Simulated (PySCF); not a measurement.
# C5H4NP3: runs on many settings, part 2 of 2

PySCF 2.14.0. Atoms count from 0. The steps go on from the part before.

## Step 5: Shielding tensors: PBE0/MINI in chloroform

The job: settings as JSON, then the geometry in Å.

```
{"job": {"kind": "nmr", "xc": "PBE0", "basis": "MINI", "solvent": "chloroform", "pop": true, "grid": 4, "scf": {"damp": 0.3}}, "charge": 0, "multiplicity": 1}
C     -2.418741    -0.533921    -0.084838
C     -0.993871    -0.032330    -0.039658
P     -0.849998     1.701844    -0.159457
C      0.843656     2.058100    -0.114215
P      2.298275     1.140791     0.023353
C      1.752316    -0.522141     0.128625
C      2.813185    -1.442902     0.253119
N      3.679021    -2.190961     0.353498
P      0.185129    -1.305335     0.115852
H     -3.124211     0.290121     0.017016
H     -2.618844    -1.033418    -1.034088
H     -2.606963    -1.256269     0.709458
H      1.036657     3.126909    -0.186394
```

Method: GIAO PBE0/MINI NMR shielding, non-relativistic, IEF-PCM chloroform.

Log:

```text
damping 0.30 in the first 6 cycles
final grid: 320976 points
cycle   1  E = -1263.7106459510  dE =  1.140e+00  |g| = 4.094e-01  |ddm| = 6.488e+00
cycle   2  E = -1263.6999630840  dE =  1.068e-02  |g| = 4.819e-01  |ddm| = 1.175e+00
cycle   3  E = -1263.6781628654  dE =  2.180e-02  |g| = 5.466e-01  |ddm| = 1.283e+00
cycle   4  E = -1263.6436080006  dE =  3.455e-02  |g| = 6.454e-01  |ddm| = 1.516e+00
cycle   5  E = -1263.5984453958  dE =  4.516e-02  |g| = 7.415e-01  |ddm| = 1.787e+00
cycle   6  E = -1263.0454315158  dE =  5.530e-01  |g| = 1.491e+00  |ddm| = 3.113e+00
cycle   7  E = -1261.4879076120  dE =  1.558e+00  |g| = 2.348e+00  |ddm| = 5.587e+00
cycle   8  E = -1263.7384123361  dE = -2.251e+00  |g| = 2.698e-01  |ddm| = 4.167e+00
cycle   9  E = -1263.7520742907  dE = -1.366e-02  |g| = 2.241e-01  |ddm| = 8.976e-01
cycle  10  E = -1263.7692559234  dE = -1.718e-02  |g| = 2.253e-02  |ddm| = 3.543e-01
cycle  11  E = -1263.7694887914  dE = -2.329e-04  |g| = 9.778e-03  |ddm| = 6.867e-02
cycle  12  E = -1263.7695188587  dE = -3.007e-05  |g| = 3.431e-03  |ddm| = 2.270e-02
cycle  13  E = -1263.7695236482  dE = -4.790e-06  |g| = 9.994e-04  |ddm| = 7.987e-03
cycle  14  E = -1263.7695239743  dE = -3.261e-07  |g| = 2.816e-04  |ddm| = 1.861e-03
cycle  15  E = -1263.7695240021  dE = -2.780e-08  |g| = 7.832e-05  |ddm| = 5.064e-04
cycle  16  E = -1263.7695240046  dE = -2.468e-09  |g| = 6.117e-06  |ddm| = 1.788e-04
cycle  17  E = -1263.7695240046  dE = -1.637e-11  |g| = 3.357e-06  |ddm| = 2.665e-05
converged SCF energy = -1263.7695240046

GIAO shielding tensors (ppm)
atom      isotropic    diamagn.    paramagn.     s11        s22        s33       span
  0 C      186.126     238.886     -52.760    177.129    178.216    203.031     25.902
  1 C       52.219     240.499    -188.280   -142.795     56.868    242.584    385.379
  2 P      336.021     960.118    -624.097   -105.340    299.549    813.855    919.195
  3 C       64.591     243.723    -179.132   -110.497     67.928    236.341    346.839
  4 P      316.872     960.132    -643.260   -169.789    264.188    856.218   1026.007
  5 C       83.955     240.249    -156.295   -102.614    126.801    227.677    330.292
  6 C      134.030     262.173    -128.143     51.440     62.935    287.715    236.275
  7 N      -28.200     318.349    -346.549   -153.129   -111.715    180.244    333.374
  8 P      289.821     958.899    -669.078   -187.103    259.010    797.558    984.661
  9 H       26.966      27.934      -0.968     20.640     26.818     33.440     12.801
 10 H       26.820      25.700       1.120     21.687     24.781     33.993     12.307
 11 H       26.675      26.087       0.588     20.500     26.112     33.413     12.913
 12 H       18.015      28.655     -10.640     13.838     15.999     24.206     10.368
```

It took 25 s on 1 thread of Arm Neoverse V1, shared host; peak memory 0.66 GiB.

This run: σ C1 52.2, C3 64.6, C5 84.0, C6 134.0, H12 18.01, H9 26.82 ppm (means over like atoms).

## Step 6: TDDFT and polarisability: wB97X/MINI

Same as in step 5 but for these lines:

```diff
@@ -1,2 +1,2 @@
-{"job": {"kind": "nmr", "xc": "PBE0", "basis": "MINI", "solvent": "chloroform", "pop": true, "grid": 4, "scf": {"damp": 0.3}}, "charge": 0, "multiplicity": 1}
+{"job": {"kind": "uv", "xc": "wB97X", "basis": "MINI", "nstates": 25, "ntriplets": 0, "tda": false, "scf": {"max_cycle": 3, "diis": false}}, "charge": 0, "multiplicity": 1}
 C     -2.418741    -0.533921    -0.084838
```

Level: TDDFT wB97X/MINI, vertical, gas phase, core orbitals frozen in the response.

Log:

```text
final grid: 124304 points
cycle   1  E = -1264.2219139836  dE =  1.459e+00  |g| = 5.414e-01  |ddm| = 6.440e+00
cycle   2  E = -1264.1710912621  dE =  5.082e-02  |g| = 7.428e-01  |ddm| = 1.593e+00
cycle   3  E = -1264.0574175906  dE =  1.137e-01  |g| = 9.607e-01  |ddm| = 2.019e+00
SCF not converged, last energy = -1264.0574175906
```

It took 2.6 s on 1 thread of Arm Neoverse V1, shared host; peak memory 0.48 GiB.

Diagnosis: The cap of 3 cycles ended the SCF at a gradient of 9.6e-01. Numbers printed on the way are no properties of the molecule.

## Step 7: Run by run: NMR shifts

Isotropic shieldings (ppm) of some atoms, chosen among heavy atoms and hydrogens apart, means over like atoms, with basis size and wall time:

| run | C1 | C6 | H12 | H9 | P8 | P4 | P2 | functions | time |
| --- | --- | --- | --- | --- | --- | --- | --- | --- | --- |
| PBE0/pcSseg-1 | -26.6 | 60.3 | 20.60 | 28.11 | 7.6 | 33.7 | 58.3 | 194 | 50 s |
| PBE0/MINI in chloroform | 52.2 | 134.0 | 18.01 | 26.82 | 289.8 | 316.9 | 336.0 | 61 | 25 s |

## Step 8: What came out

This closing draws on all 2 parts.

| quantity | value |
| --- | --- |
| ¹³C shifts against TMS (PBE0/pcSseg-1) | 213.5, 190.0, 173.1, 126.6, 31.9 ppm |
| ¹H shifts against TMS (PBE0/pcSseg-1, means over atoms taken as alike) | 11.12, 3.61 ppm |
| ³¹P shifts against H3PO4 (PBE0/pcSseg-1) | 310.8, 284.7, 260.0 ppm |
| ¹⁵N shifts against NH3 (PBE0/pcSseg-1) | 348.8 ppm |
| potential on the surface of density 0.002 e/bohr³, 1st and 99th percentile | -1.73 V and 1.33 V |
| lowest singlet (PBE0/def2-SVPD) | 3.41 eV (364 nm), f = 0.007 |
| brightest single state of those computed | state 6, 4.01 eV, f = 0.069 |
| lowest triplet | 2.43 eV |
| range of the shielding of P4 | 33.7 to 316.9 ppm |
| property runs in this session | 5, of which 1 failed and 2 gave unsound results |

Single values in the summary come from the first sound run of each kind (PBE0/pcSseg-1; PBE0/def2-SVPD), which need not be the best level. At PBE0/pcSseg-1: The widest tensor belongs to P4: span 948 ppm, with a paramagnetic part of -932 ppm. NICS(1)zz of -22 ppm above the planar ring from C1 marks a diatropic (aromatic) ring current. By nearest atom (PBE0/pcSseg-1), the HOMO sits on P2, P4 about 19 % each; C1, C5 about 18 % each and the LUMO on P2 28 %; P8 19 %. The first singlet state (HOMO−1→LUMO 0.85, HOMO−3→LUMO 0.10) lies at 3.41 eV and is weak; of the 6 states computed, the strongest absorption comes from state 6 at 4.01 eV (the last computed, so partners may be missing). The lowest triplet lies 0.98 eV below the lowest singlet (triplets in Tamm-Dancoff, singlets in full TDDFT). Across the 2 runs the shielding of P4 moves most, between 33.7 (PBE0/pcSseg-1) and 316.9 ppm (PBE0/MINI in chloroform). A minimal basis is unusable for shieldings, so that end is no result.
